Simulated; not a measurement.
# Zr2N: one candidate of a structure search, part 2 of 3

Aim: relax a trial structure of Zr2N and see where it ends.

DFT PBE, scalar-relativistic, plane waves, PAW. The steps go on from the part before.

### Step 4. Spin check on a coarse mesh

The input, input.yaml:

```yaml
crystal:
  lattice:
    - [-1.5869247449, 2.7350822818, 3.0420237744]
    - [1.5869247449, -2.7350822818, 3.0420237744]
    - [1.5869247449, 2.7350822818, -3.0420237744]
  atoms:
    - { symbol: Zr, position: [0.7426739711, 0.7426739711, 0.0], spin: 1.0 }
    - { symbol: Zr, position: [0.2573260289, 0.2573260289, 0.0], spin: 1.0 }
    - { symbol: "N", position: [0.5, 0.0, 0.5] }
basis:
  ecutwfc: 420
kpoints:
  mp_grid: { grid: [6, 6, 6] }
hamiltonian:
  xc: pbe
scf:
  occupations: { method: gaussian, width: 0.1 }
  lower_state_search: "off"
output:
  forces: true
  stress: true
  eigenvalues: true
  populations: true
magnetization:
  spin_polarized: true
```

The run is started by

```
> dft run input.yaml --threads 1 --pin off --max-ram 2560MiB --backend cpu --events-out ev --progress --plain --runs-dir out
```

Log, cut to the lines that bear on the results:

```text
[...]
SCF converged after 16 iterations
Magnetization: 0.0000 μB (14.5000 up, 14.5000 down)
Absolute magnetization: 0.0000 μB (∫|ρ↑−ρ↓|, with the PAW one-centre terms)
Spin contamination: 0.0000 ħ² per cell (⟨S²⟩ above its minimum at these occupations)
Per-site moments (μB) at R_I (Å): [(2.923473947955378e-7, 0.8941079193007545), (2.923473948414198e-7, 0.8941079193007545), (3.950475676010455e-7, 0.8941079193007545)]
[...]
  k-point 0 ↑: bands = ["-35.2364", "-35.0282", "-13.7689", "-13.5882", "-12.9304", "-12.9170", "-12.8753", "-12.8540", "-0.8015", "8.3406", "8.4260", "9.2267", "10.5634", "11.9625", "14.4079", "15.1068", "15.6274", "16.7199", "18.0063", "18.0652"]
[...]
--- Löwdin populations: 3 sites ---
  site symbol       q [e]    m [muB]
     0     Zr     11.6197     0.0000
     1     Zr     11.6197     0.0000
     2      N      5.5920     0.0000
  spilling = 0.005815 (of n_electrons = 29.000000)
```

Run time: 4.3 s. Hardware: 1 thread of AMD EPYC 9R45 (Zen 5), shared host; peak memory 0.41 GiB.

Per atom:

```csv
atom,Löwdin electrons
Zr1,11.62
Zr2,11.62
N3,5.59
```

The Löwdin counts miss 0.17 of the 29 electrons, which the atomic orbitals do not span, so they are no charges.

The same cell is solved with trial moments on Zr. The largest site moment that stays is 0.00 μB and the cell's total 0.00 μB. The workflow keeps spin only above 0.25 μB on a site, so the next run goes without spin.

### Step 5. Final relaxation

The end of the coarse run is made exact in the group found at a tolerance of 0.06 Å and reduced to its primitive cell.

The input, input.yaml:

```yaml
crystal:
  lattice:
    - [-1.5869247449, 2.7350822818, 3.0420237744]
    - [1.5869247449, -2.7350822818, 3.0420237744]
    - [1.5869247449, 2.7350822818, -3.0420237744]
  atoms:
    - { symbol: Zr, position: [0.7426739711, 0.7426739711, 0.0] }
    - { symbol: Zr, position: [0.2573260289, 0.2573260289, 0.0] }
    - { symbol: "N", position: [0.5, 0.0, 0.5] }
basis:
  ecutwfc: 420
kpoints:
  mp_grid: { grid: [16, 16, 16] }
hamiltonian:
  xc: pbe
scf:
  occupations: { method: gaussian, width: 0.1 }
output:
  forces: true
  stress: true
  eigenvalues: true
  write_density: true
  write_potential: true
  elf: true
  volumetric_format: npy
relax:
  adjacent_minimum: "off"
  f_tol: 0.01
  max_steps: 80
  cell: { stress_tol: 0.05 }
```

The run is started by

```
> dft run input.yaml --threads 1 --pin off --max-ram 2560MiB --backend cpu --events-out ev --progress --plain --runs-dir out
```

Log:

```text
Warning: RAYON_NUM_THREADS=1 ignored (pool sized by the plan → 1); use --threads N
Engine: dft, x86_64-unknown-linux-gnu
Pseudopotentials: kind: paw
Pseudopotential: Zr, paw, valence charge 12, recommended cutoff 420 eV (normal), Zr.paw
Pseudopotential: N, paw, valence charge 5, recommended cutoff 420 eV (normal), N.paw
Functional definition: PBE
  parameter kappa = 0.804
  parameter beta = 0.06672455060314922
  exchange = pbe_x(kappa = kappa, mu = beta*pi^2/3)
  correlation = pbe_c(beta = beta)
Crystal: 3 atoms, lattice volume = 52.814 Å³
Basis set: ecut = 420 eV, 1047 PW (Γ), exchange–correlation on 60×60×60 points (8 copies of the dense FFT grid, shifted against one another)
Bands: 19, of which v1, the nominal top of the filled ones, is band 15 counted from 1 (14 counted from 0)
Symmetry: 8 space group operations
Space group: Immm (ITA 71), of the structure as read, at distance tolerance 3.8e-5 Å
k-points: 621 of 4096
Non-local potential: Zr, projectors of the file, l = 0: 3, l = 1: 2, l = 2: 2, l = 3: 2
Non-local potential: N, projectors of the file, l = 0: 2, l = 1: 2, l = 2: 1
PAW form: soft (Blöchl's): semilocal exchange-correlation on the pseudo side does not see the compensation charge
PAW one-centre angular grid: Zr, 590 points (default); XC on 64 Gauss nodes
PAW one-centre angular grid: N, 110 points (default); XC on 64 Gauss nodes
Initial density: superposition of atomic densities (neutral atoms: chi_scale 0, normalization atom), corrected by the library's trained network
Initial wavefunctions: pseudopotential atomic-orbital guess
Functional: x = pbe(κ = 0.804, μ = 0.2195149727645171), c = pbe(β = 0.06672455060314922)
SCF iter   1: F=—  HF=-8753.265613 eV  |F-HF|=—  |Δ(HF+E_count)|=         —  Δρ=7.93e-3  dr2=3.56e-2  ethr=1.77e-3  ⟨swp⟩=4.6  Hψ=47449  notcnv=0
preconditioner: auto → Kerker (q_TF=auto, 2.469 Å⁻¹)  [metal: Δε(μ)=0.004 eV  Ē_g=6.597 eV  σ=0.100 eV  W_gap=0.02  n_scr=16 (ndim 8)  ℏωp=18.4 eV  f_vac=0.000  D(μ)=2.02/eV (n_scr^D=16)]
SCF iter   2: F=—  HF=-8753.262320 eV  |F-HF|=—  |Δ(HF+E_count)|=   3.29e-3  Δρ=4.60e-3  dr2=9.19e-3  ethr=1.23e-4  ⟨swp⟩=1.2  Hψ=16972  notcnv=0
SCF iter   3: F=—  HF=-8753.261977 eV  |F-HF|=—  |Δ(HF+E_count)|=   3.43e-4  Δρ=2.12e-3  dr2=3.56e-3  ethr=3.17e-5  ⟨swp⟩=2.0  Hψ=12933  notcnv=0
SCF iter   4: F=—  HF=-8753.261531 eV  |F-HF|=—  |Δ(HF+E_count)|=   4.46e-4  Δρ=5.05e-4  dr2=9.96e-5  ethr=1.23e-5  ⟨swp⟩=2.1  Hψ=14283  notcnv=0
SCF iter   5: F=—  HF=-8753.261549 eV  |F-HF|=—  |Δ(HF+E_count)|=   1.73e-5  Δρ=7.16e-5  dr2=2.37e-6  ethr=3.44e-7  ⟨swp⟩=2.5  Hψ=17779  notcnv=0
SCF iter   6: F=—  HF=-8753.261549 eV  |F-HF|=—  |Δ(HF+E_count)|=   2.68e-7  Δρ=1.92e-5  dr2=1.35e-7  ethr=8.18e-9  ⟨swp⟩=2.7  Hψ=20186  notcnv=0
SCF iter   7: F=-8753.261549 eV  HF=-8753.261549 eV  |F-HF|=1.82e-10  |Δ(HF+E_count)|=   5.58e-8  Δρ=3.02e-6  dr2=3.66e-9  ethr=3.45e-10  ⟨swp⟩=7.8  Hψ=66104  notcnv=0
SCF 1 converged in 7 iterations: F = -8753.261549 eV  dr2 = 3.66e-9
relax step   1: F+E_penalty+E_count = -8753.26154885 eV  Δ(F+E_penalty+E_count) = +0.000e0 eV  max|allowed force component| = 4.559e-2 eV/Å  Δτ_max = 0.0000 Å  P = +0.170 GPa  Ω = 52.814 Å³  (7 SCF iters, dr2 threshold 1.00e-7 eV, accepted)
Crystal: 3 atoms, lattice volume = 53.733 Å³
Basis set: ecut = 420 eV, 1071 PW (Γ), exchange–correlation on 60×60×60 points (8 copies of the dense FFT grid, shifted against one another)
Initial density: handed on by an earlier stage of this run
Initial wavefunctions: those handed on with the density
iter 1 solved again at ethr=2.20e-5 eV; its pass at ethr=3.10e-3 eV (dr2=6.39e-3 eV) is discarded
SCF iter   1: F=—  HF=-8753.257647 eV  |F-HF|=—  |Δ(HF+E_count)|=         —  Δρ=2.94e-3  dr2=6.36e-3  ethr=2.20e-5  ⟨swp⟩=1.1  Hψ=71496  notcnv=0
preconditioner: auto → Kerker (q_TF=auto, 2.462 Å⁻¹)  [metal: Δε(μ)=0.002 eV  Ē_g=6.523 eV  σ=0.100 eV  W_gap=0.01  n_scr=16 (ndim 8)  ℏωp=18.3 eV  f_vac=0.000  D(μ)=2.05/eV (n_scr^D=16)]
SCF iter   2: F=—  HF=-8753.256589 eV  |F-HF|=—  |Δ(HF+E_count)|=   1.06e-3  Δρ=1.37e-3  dr2=1.19e-3  ethr=2.19e-5  ⟨swp⟩=2.0  Hψ=13593  notcnv=0
SCF iter   3: F=—  HF=-8753.256350 eV  |F-HF|=—  |Δ(HF+E_count)|=   2.39e-4  Δρ=5.83e-4  dr2=3.64e-4  ethr=4.10e-6  ⟨swp⟩=2.1  Hψ=14953  notcnv=0
SCF iter   4: F=—  HF=-8753.256265 eV  |F-HF|=—  |Δ(HF+E_count)|=   8.51e-5  Δρ=1.31e-4  dr2=8.45e-6  ethr=1.25e-6  ⟨swp⟩=2.0  Hψ=14812  notcnv=0
SCF iter   5: F=—  HF=-8753.256287 eV  |F-HF|=—  |Δ(HF+E_count)|=   2.15e-5  Δρ=2.01e-5  dr2=2.13e-7  ethr=1.03e-9  ⟨swp⟩=7.3  Hψ=85592  notcnv=0
SCF iter   6: F=-8753.256287 eV  HF=-8753.256287 eV  |F-HF|=4.65e-9  |Δ(HF+E_count)|=   2.16e-8  Δρ=4.48e-6  dr2=1.18e-8  ethr=7.33e-10  ⟨swp⟩=5.9  Hψ=68191  notcnv=0
SCF 2 converged in 6 iterations: F = -8753.256287 eV  dr2 = 1.18e-8
relax step   2: F+E_penalty+E_count = -8753.25628689 eV  Δ(F+E_penalty+E_count) = +5.262e-3 eV  max|allowed force component| = 2.270e-1 eV/Å  Δτ_max = 0.0186 Å  P = -0.706 GPa  Ω = 53.733 Å³  energy of the carried Pulay correction = -1.046e-3 eV  (6 SCF iters, dr2 threshold 3.00e-7 eV, rejected (line search))
Crystal: 3 atoms, lattice volume = 53.090 Å³
Basis set: ecut = 420 eV, 1051 PW (Γ), exchange–correlation on 60×60×60 points (8 copies of the dense FFT grid, shifted against one another)
iter 1 solved again at ethr=1.26e-5 eV; its pass at ethr=3.10e-3 eV (dr2=3.65e-3 eV) is discarded
SCF iter   1: F=—  HF=-8753.262698 eV  |F-HF|=—  |Δ(HF+E_count)|=         —  Δρ=2.21e-3  dr2=3.71e-3  ethr=1.26e-5  ⟨swp⟩=1.2  Hψ=70815  notcnv=0
preconditioner: auto → Kerker (q_TF=auto, 2.467 Å⁻¹)  [metal: Δε(μ)=0.001 eV  Ē_g=6.510 eV  σ=0.100 eV  W_gap=0.01  n_scr=16 (ndim 8)  ℏωp=18.4 eV  f_vac=0.000  D(μ)=2.03/eV (n_scr^D=16)]
SCF iter   2: F=—  HF=-8753.262077 eV  |F-HF|=—  |Δ(HF+E_count)|=   6.21e-4  Δρ=1.05e-3  dr2=7.55e-4  ethr=1.26e-5  ⟨swp⟩=2.0  Hψ=13526  notcnv=0
SCF iter   3: F=—  HF=-8753.261916 eV  |F-HF|=—  |Δ(HF+E_count)|=   1.61e-4  Δρ=4.39e-4  dr2=2.22e-4  ethr=2.60e-6  ⟨swp⟩=2.2  Hψ=15020  notcnv=0
SCF iter   4: F=—  HF=-8753.261863 eV  |F-HF|=—  |Δ(HF+E_count)|=   5.28e-5  Δρ=1.05e-4  dr2=5.44e-6  ethr=7.65e-7  ⟨swp⟩=2.0  Hψ=14815  notcnv=0
SCF iter   5: F=—  HF=-8753.261882 eV  |F-HF|=—  |Δ(HF+E_count)|=   1.92e-5  Δρ=1.55e-5  dr2=1.25e-7  ethr=1.88e-8  ⟨swp⟩=2.8  Hψ=20672  notcnv=0
SCF iter   6: F=—  HF=-8753.261882 eV  |F-HF|=—  |Δ(HF+E_count)|=   1.28e-7  Δρ=3.63e-6  dr2=7.61e-9  ethr=4.29e-10  ⟨swp⟩=2.0  Hψ=14897  notcnv=0
SCF iter   7: F=—  HF=-8753.261882 eV  |F-HF|=—  |Δ(HF+E_count)|=  5.75e-10  Δρ=7.40e-7  dr2=3.14e-10  ethr=2.63e-11  ⟨swp⟩=2.0  Hψ=15494  notcnv=0
SCF iter   8: F=-8753.261882 eV  HF=-8753.261882 eV  |F-HF|=1.82e-12  |Δ(HF+E_count)|=  2.55e-11  Δρ=1.37e-7  dr2=9.90e-12  ethr=1.00e-12  ⟨swp⟩=5.7  Hψ=52033  notcnv=0
SCF 3 converged in 8 iterations: F = -8753.261882 eV  dr2 = 9.90e-12
relax step   3: F+E_penalty+E_count = -8753.26188199 eV  Δ(F+E_penalty+E_count) = -3.331e-4 eV  max|allowed force component| = 6.493e-3 eV/Å  Δτ_max = 0.0040 Å  P = -0.066 GPa  Ω = 53.090 Å³  energy of the carried Pulay correction = -3.162e-4 eV  (8 SCF iters, accepted)
Crystal: 3 atoms, lattice volume = 53.110 Å³
iter 1 solved again at ethr=4.20e-8 eV; its pass at ethr=3.10e-3 eV (dr2=1.22e-5 eV) is discarded
SCF iter   1: F=—  HF=-8753.261901 eV  |F-HF|=—  |Δ(HF+E_count)|=         —  Δρ=1.46e-4  dr2=1.37e-5  ethr=4.20e-8  ⟨swp⟩=2.0  Hψ=69914  notcnv=0
preconditioner: auto → Kerker (q_TF=auto, 2.467 Å⁻¹)  [metal: Δε(μ)=0.003 eV  Ē_g=6.526 eV  σ=0.100 eV  W_gap=0.02  n_scr=16 (ndim 8)  ℏωp=18.4 eV  f_vac=0.000  D(μ)=2.03/eV (n_scr^D=16)]
SCF iter   2: F=—  HF=-8753.261919 eV  |F-HF|=—  |Δ(HF+E_count)|=   1.79e-5  Δρ=7.30e-5  dr2=3.91e-6  ethr=4.20e-8  ⟨swp⟩=2.0  Hψ=14531  notcnv=0
SCF iter   3: F=—  HF=-8753.261918 eV  |F-HF|=—  |Δ(HF+E_count)|=   9.78e-7  Δρ=3.66e-5  dr2=1.02e-6  ethr=1.35e-8  ⟨swp⟩=2.1  Hψ=13974  notcnv=0
SCF iter   4: F=-8753.261918 eV  HF=-8753.261918 eV  |F-HF|=1.44e-8  |Δ(HF+E_count)|=   3.22e-7  Δρ=7.37e-6  dr2=3.49e-8  ethr=5.33e-10  ⟨swp⟩=6.3  Hψ=72142  notcnv=0
SCF 4 converged in 4 iterations: F = -8753.261918 eV  dr2 = 3.49e-8
relax step   4: F+E_penalty+E_count = -8753.26191788 eV  Δ(F+E_penalty+E_count) = -3.589e-5 eV  max|allowed force component| = 2.010e-3 eV/Å  Δτ_max = 0.0001 Å  P = -0.031 GPa  Ω = 53.110 Å³  energy of the carried Pulay correction = -3.387e-4 eV  (4 SCF iters, dr2 threshold 1.55e-7 eV, accepted)
Crystal: 3 atoms, lattice volume = 53.104 Å³
iter 1 solved again at ethr=4.87e-9 eV; its pass at ethr=3.10e-3 eV (dr2=1.41e-6 eV) is discarded
SCF iter   1: F=—  HF=-8753.261909 eV  |F-HF|=—  |Δ(HF+E_count)|=         —  Δρ=4.33e-5  dr2=1.49e-6  ethr=4.87e-9  ⟨swp⟩=2.0  Hψ=69899  notcnv=0
preconditioner: auto → Kerker (q_TF=auto, 2.467 Å⁻¹)  [metal: Δε(μ)=0.001 eV  Ē_g=6.526 eV  σ=0.100 eV  W_gap=0.01  n_scr=16 (ndim 8)  ℏωp=18.4 eV  f_vac=0.000  D(μ)=2.03/eV (n_scr^D=16)]
SCF iter   2: F=—  HF=-8753.261929 eV  |F-HF|=—  |Δ(HF+E_count)|=   2.04e-5  Δρ=2.36e-5  dr2=5.62e-7  ethr=4.87e-9  ⟨swp⟩=2.0  Hψ=13397  notcnv=0
SCF iter   3: F=—  HF=-8753.261929 eV  |F-HF|=—  |Δ(HF+E_count)|=   1.41e-7  Δρ=1.49e-5  dr2=1.48e-7  ethr=1.94e-9  ⟨swp⟩=2.0  Hψ=15026  notcnv=0
SCF iter   4: F=-8753.261929 eV  HF=-8753.261929 eV  |F-HF|=8.60e-10  |Δ(HF+E_count)|=   4.12e-8  Δρ=2.63e-6  dr2=3.58e-9  ethr=5.11e-11  ⟨swp⟩=6.0  Hψ=68312  notcnv=0
SCF 5 converged in 4 iterations: F = -8753.261929 eV  dr2 = 3.58e-9
relax step   5: F+E_penalty+E_count = -8753.26192916 eV  Δ(F+E_penalty+E_count) = -1.128e-5 eV  max|allowed force component| = 2.525e-4 eV/Å  Δτ_max = 0.0002 Å  P = +0.001 GPa  Ω = 53.104 Å³  energy of the carried Pulay correction = -3.320e-4 eV  (4 SCF iters, dr2 threshold 1.48e-8 eV, accepted)
Initial wavefunctions: pseudopotential atomic-orbital guess (no wavefunctions were taken with the density)
iter 1 solved again at ethr=7.86e-8 eV; its pass at ethr=3.10e-3 eV (dr2=2.28e-5 eV) is discarded
SCF iter   1: F=—  HF=-8753.262259 eV  |F-HF|=—  |Δ(HF+E_count)|=         —  Δρ=2.83e-5  dr2=5.05e-8  ethr=7.86e-8  ⟨swp⟩=3.3  Hψ=83694  notcnv=0
preconditioner: auto → Kerker (q_TF=auto, 2.467 Å⁻¹)  [metal: Δε(μ)=0.002 eV  Ē_g=6.526 eV  σ=0.100 eV  W_gap=0.01  n_scr=16 (ndim 8)  ℏωp=18.4 eV  f_vac=0.000  D(μ)=2.03/eV (n_scr^D=16)]
SCF iter   2: F=—  HF=-8753.262280 eV  |F-HF|=—  |Δ(HF+E_count)|=   2.09e-5  Δρ=1.43e-5  dr2=1.38e-8  ethr=1.74e-10  ⟨swp⟩=2.0  Hψ=17574  notcnv=0
SCF iter   3: F=—  HF=-8753.262280 eV  |F-HF|=—  |Δ(HF+E_count)|=   1.28e-7  Δρ=4.91e-6  dr2=1.74e-9  ethr=4.77e-11  ⟨swp⟩=2.0  Hψ=14604  notcnv=0
SCF iter   4: F=—  HF=-8753.262280 eV  |F-HF|=—  |Δ(HF+E_count)|=   1.45e-8  Δρ=3.98e-7  dr2=1.02e-10  ethr=6.00e-12  ⟨swp⟩=2.0  Hψ=15451  notcnv=0
SCF iter   5: F=-8753.262280 eV  HF=-8753.262280 eV  |F-HF|=1.82e-12  |Δ(HF+E_count)|=  3.46e-11  Δρ=1.04e-7  dr2=2.76e-12  ethr=1.00e-12  ⟨swp⟩=5.1  Hψ=50728  notcnv=0
SCF 6 converged in 5 iterations: F = -8753.262280 eV  dr2 = 2.76e-12
relax step   6: F+E_penalty+E_count = -8753.26227991 eV  Δ(F+E_penalty+E_count) = -3.507e-4 eV  max|allowed force component| = 1.637e-4 eV/Å  Δτ_max = 0.0000 Å  P = +0.011 GPa  Ω = 53.104 Å³  stress off target by 1.91e-2 GPa  SCF on the basis re-selected at this cell (its energy is not comparable with the rows above)  (5 SCF iters)
basis re-selected at this cell: Δ(F+E_penalty+E_count) = -3.507e-4 eV, ΔP = +0.010 GPa vs the last step (what re-selecting the basis moved, of the pressure what is left beyond the Pulay correction that the steps carried, after the strain that the cell walked since its last selection, with what the two solves' SCF thresholds leave and, on support functions, any second-order correction that the steps lacked; it is no measure of the basis error at this ecutwfc). This SCF's stress stands 1.91e-2 GPa from its target on what of the cell is left free (relax.cell.stress_tol is 5.00e-2 GPa) and its largest allowed force component is 1.64e-4 eV/Å (relax.f_tol is 1.00e-2 eV/Å): within both
SCF converged after 5 iterations
Free energy (F): -8753.262280 eV
Harris-Foulkes:  -8753.262280 eV  (|F-HF|=1.82e-12)
Internal energy: -8753.252112 eV  (E = F + TS)
E sigma→0 (E₀):  -8753.257196 eV
Entropy (-TS):   -0.010168 eV (-3.389 meV/atom)
Fermi energy:    13.672933 eV
--- Per-component energies (eV) ---
  E_band       = -185.532524
  E_kinetic    = 797.473480
  E_local      = -1529.316164  (includes V_loc(G=0)·N_el)
  E_nonlocal   = 205.598952
  E_hartree    = 489.486481
  E_xc         = -383.988560
  E_vxc        = -459.078817  (∫ρ·V_xc dr)
  E_paw        = -6034.791286  (= ΣΔE_a)
  E_vpaw       = -179.183069  (= ΣTr[D̂ρ^β])
  E_aug_tail   = 0.000143  (compensation charges beyond the density's cutoff)
  E_ewald      = -2297.715157
  E_smearing   = -0.010168  (= −TS)
  E_closure    = 0.000000  (closes the sum)
  Σ components = -8753.262280   (vs F -8753.262280, Δ=0.00e0)
--- Forces (eV/Å), atoms counted from 1 ---
  atom   1  Zr     0.00000000     0.00000000     0.00016366
  atom   2  Zr     0.00000000    -0.00000000    -0.00016366
  atom   3  N      0.00000000     0.00000000     0.00000000
  max |Σ_I F_I| component: 0.00e0 eV/Å
--- Stress (GPa, compression-positive) ---
       -0.003581      -0.000000       0.000000
       -0.000000       0.016860      -0.000000
        0.000000      -0.000000       0.019084
  P = ⅓ Tr σ = 0.0108 GPa (0.108 kbar)
--- Band table (eV; the first three rows and the last of 621) ---
  k-point 0: bands = ["-35.3217", "-35.1196", "-13.8508", "-13.6685", "-13.0258", "-12.9973", "-12.9697", "-12.9395", "-0.8891", "8.2681", "8.3377", "9.1533", "10.4570", "11.8934", "14.3863", "14.9833", "15.5375", "16.6081", "17.8919"]
  k-point 1: bands = ["-35.3173", "-35.1194", "-13.8482", "-13.6524", "-13.0332", "-13.0068", "-12.9912", "-12.9656", "-0.8690", "8.2955", "8.4144", "9.0204", "10.6305", "12.0322", "14.1164", "15.0171", "15.8356", "16.2555", "17.2558"]
  k-point 2: bands = ["-35.3050", "-35.1188", "-13.8411", "-13.6083", "-13.0958", "-13.0859", "-12.9993", "-12.9947", "-0.8166", "8.3218", "8.6264", "8.8419", "10.9895", "12.4121", "13.6066", "15.3116", "15.6445", "16.2327", "16.2460"]
  k-point 620: bands = ["-35.2240", "-35.2129", "-14.0285", "-13.7965", "-13.1308", "-12.9268", "-12.8924", "-12.8152", "-0.6116", "8.1387", "9.4891", "9.6924", "11.7207", "12.3160", "13.0731", "15.0477", "15.4705", "15.6883", "17.3369"]
--- Relaxed structure (5 steps of the walk, 4 accepted, 1 SCFs on fresh bases) ---
  F+E_penalty+E_count = -8753.26227991 eV   max|allowed force component| = 1.637e-4 eV/Å   (the final SCF, on the basis selected at the relaxed cell)
  cell:  # Å, volume = 53.1038 Å³
    - [-1.5830826920379177, 2.7470307084334418, 3.0528011603289023]
    - [1.5830826920379177, -2.7470307084334418, 3.0528011603289023]
    - [1.5830826920379177, 2.7470307084334418, -3.0528011603289023]
  atoms:
    - { symbol: Zr, position: [0.7420607011730522, 0.7420607011730522, 0.0] }
    - { symbol: Zr, position: [0.2579392988269477, 0.2579392988269477, 0.0] }
    - { symbol: N, position: [0.4999999999999999, -2.4807167175555765e-73, 0.4999999999999999] }
```

It took 87 s on 1 thread of AMD EPYC 9R45 (Zen 5), shared host; peak memory 0.84 GiB.

Step by step:

```csv
step,energy from step 1 (eV/cell),largest force component (eV/Å),pressure (GPa),volume (Å³)
1,0.0000,0.0456,0.17,52.81
2,0.0053,0.2270,-0.71,53.73
3,-0.0003,0.0065,-0.07,53.09
4,-0.0004,0.0020,-0.03,53.11
5,-0.0004,0.0003,0.00,53.10
6,-0.0007,0.0002,0.01,53.10
```

Step 1 is the start. Step 6 repeats the geometry before it on a plane-wave basis chosen anew for that cell, so its energy need not be comparable with the rows above. Step 2 was tried and not accepted.

Lengths and angles in the start's conventional setting:

|  | before | after | change |
| --- | --- | --- | --- |
| a (Å) | 3.174 | 3.166 | -0.2 % |
| b (Å) | 5.470 | 5.494 | +0.4 % |
| c (Å) | 6.084 | 6.106 | +0.4 % |
| volume (Å³/atom) | 17.60 | 17.70 | +0.5 % |
| shortest distance (Å) | 2.168 | 2.166 | -0.1 % |
| space group (0.01 Å) | Immm | Immm | same |

Forces and stress were held to the start's 8 operations: a distortion of lower symmetry was not tested.

Axes a, b and c in the maps are those of this run's conventional cell (a, b, c = 3.166, 5.494, 6.106 Å).

Density in a lattice plane of the grid's cell (edges 3.17 and 6.11 Å, at 0.000 of the third edge), which holds Zr and N.

Ten even steps from '0' (0.11 e/Å³) to '9' (3.96 e/Å³):
```
000000000000
110000000001
653000000035
996200000269
698310001389
997310001379
874111111147
221123432112
000147874100
000258885200
000147874100
221123432112
874111111147
997310001379
698310001389
996200000269
653000000035
110000000001
000000000000
000000000000
```
Columns run along the first of these edges and rows up along the second, over one cell in 12 and 20 even steps from the bottom left corner. Atoms in the plane (fractional): Zr at (0.00, 0.74), Zr at (0.00, 0.26), N at (0.50, 0.50).

ELF in the same plane.

Ten even steps from ' ' (0.01) to '@' (0.83):
```
::::::::==**##**==::::::
**++--....--==--....--++
@@@@##--....::....--##@@
**%%@@##::..::..::##@@%%
  ==@@%%--..::..--%%@@==
==##@@**::::==::::**@@##
@@@@##----**%%**----##@@
##++----##@@@@@@##----++
::::==%%@@%%++%%@@%%==::
::--**@@@@==  ==@@@@**--
::::==%%@@%%++%%@@%%==::
##++----##@@@@@@##----++
@@@@##----**%%**----##@@
==##@@**::::==::::**@@##
  ==@@%%--..::..--%%@@==
**%%@@##::..::..::##@@%%
@@@@##--....::....--##@@
**++--....--==--....--++
::::::::==**##**==::::::
::::::==++##%%##++==::::
```
Columns run along the first of these edges and rows up along the second, over one cell in 12 and 20 even steps from the bottom left corner. Atoms in the plane (fractional): Zr at (0.00, 0.74), Zr at (0.00, 0.26), N at (0.50, 0.50).

Both are smooth fields of the valence electrons: close to the nuclei they are not physical.

Outside the cores ELF peaks at 0.84 in the shell around N, 0.6 Å from N; 0.70 between the atoms, 2.3 Å from Zr.

(Part 2 of 3 ends here.)
